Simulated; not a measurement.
# C3H4S: energies of removing a hydrogen from a Python script

The task is energies of removing a hydrogen, for C3H4S.

Computed with an electronic-structure code, driven from Python. Level of theory: PBE0/6-31G*.

## Step 1: The system

Bond lengths: C1–C2 1.141 Å, C2–C3 1.441 Å, C3–S4 1.757 Å, C1–H5 1.130 Å, C3–H6 1.114 Å, C3–H7 1.144 Å, S4–H8 1.312 Å. Angles: C1–C2–C3 178.8°, C2–C1–H5 177.4°, C2–C3–S4 115.2°, C2–C3–H6 110.4°, C2–C3–H7 110.8°, S4–C3–H6 109.3°, S4–C3–H7 106.4°, H6–C3–H7 104.1°, C3–S4–H8 99.4°.

The script holds or builds the structure itself.

## Step 2: The code

Input file bde_c3h4s.py:

```python
import dft as az


def total_energy(molecule, charge=0, unpaired=0):
    calc = (
        molecule.calculation()
        .basis(gaussian="6-31G*")
        .functional("pbe0")
    )
    if charge:
        calc = calc.charge(charge)
    if unpaired:
        calc = calc.spin("collinear", total=unpaired)
    report = calc.run().report
    if report["published_state_doubts"]:
        print("  doubts:", report["published_state_doubts"])
    return report["free_energy_ev"]

GEOMETRY = """
C    -0.82150    1.54610   -1.09280
C    -0.28640    0.77170   -0.44850
C     0.40510   -0.21600    0.34130
S    -0.33350   -1.81010    0.35750
H    -1.39510    2.30220   -1.70700
H     0.53140    0.14220    1.38850
H     1.47570   -0.36040   -0.03400
H     0.51650   -2.43290    1.13900
"""

def without(molecule, index):
    rest = az.Crystal.molecule()
    for i, site in enumerate(molecule.cartesian_sites):
        if i != index:
            rest = rest.atom(site.symbol, site.position_ang)
    return rest

system = az.Crystal.molecule()
for line in GEOMETRY.strip().splitlines():
    symbol, *xyz = line.split()
    system = system.atom(symbol, [float(v) for v in xyz])

whole = total_energy(system, 0)
hydrogen = total_energy(az.Crystal.molecule().atom("H", (0, 0, 0)), 0, 1)
print(f"E(molecule) = {whole:.5f} eV, E(H) = {hydrogen:.5f} eV")
for index in [4, 6, 7]:
    radical = total_energy(without(system, index), 0, 1)
    print(f"H{index}: homolysis {96.485332 * (radical + hydrogen - whole):.1f} kJ/mol")
```

## Step 3: Running it

The run is started by

```
python bde_c3h4s.py
```

The program printed:

```text
E(molecule) = -14000.44832 eV, E(H) = -13.58146 eV
H4: homolysis 566.8 kJ/mol
H6: homolysis 389.2 kJ/mol
H7: homolysis 348.3 kJ/mol
```

Wall time 15 s (1 thread of Arm Neoverse V2, shared host); peak memory 0.23 GiB.

## Step 4: What the script built

Run 5 starts from these 7 atoms:

```xyz
7

C    -0.822    1.546   -1.093
C    -0.286    0.772   -0.449
C     0.405   -0.216    0.341
S    -0.334   -1.810    0.357
H    -1.395    2.302   -1.707
H     0.531    0.142    1.389
H     1.476   -0.360   -0.034
```

## Step 5: The engine's runs

From the records of these 5 runs:

```
run  system  unpaired or total moment  energy (eV)  <S²>  SCF cycles  CPU time (s)
  1   C3H4S                   not set  -14000.4483  0.00          17           1.5
  2       H                         1     -13.5815  0.75           6          0.03
  3   C3H3S                         1  -13980.9927  0.78          48           4.7
  4   C3H3S                         1  -13982.8330  0.76          22           2.7
  5   C3H3S                         1  -13983.2574  0.75          46           5.6
```

Totals carry meaning only in balanced differences at one level of theory.

## Step 6: Summary of results

```
                                              quantity                              value
weakest bond to hydrogen among those tried (homolysis)  H7 (counted from 0), 348.3 kJ/mol
                                         runs compared                                  5
```

In words: The fragments aren't relaxed and zero-point energy is left out, so these aren't bond dissociation enthalpies. All 5 runs converged, in 6 to 48 cycles. The geometry is a force-field or estimated start, not a minimum of this method, and the basis set is short of its limit. All parts are taken at fixed geometry, without zero-point energy.
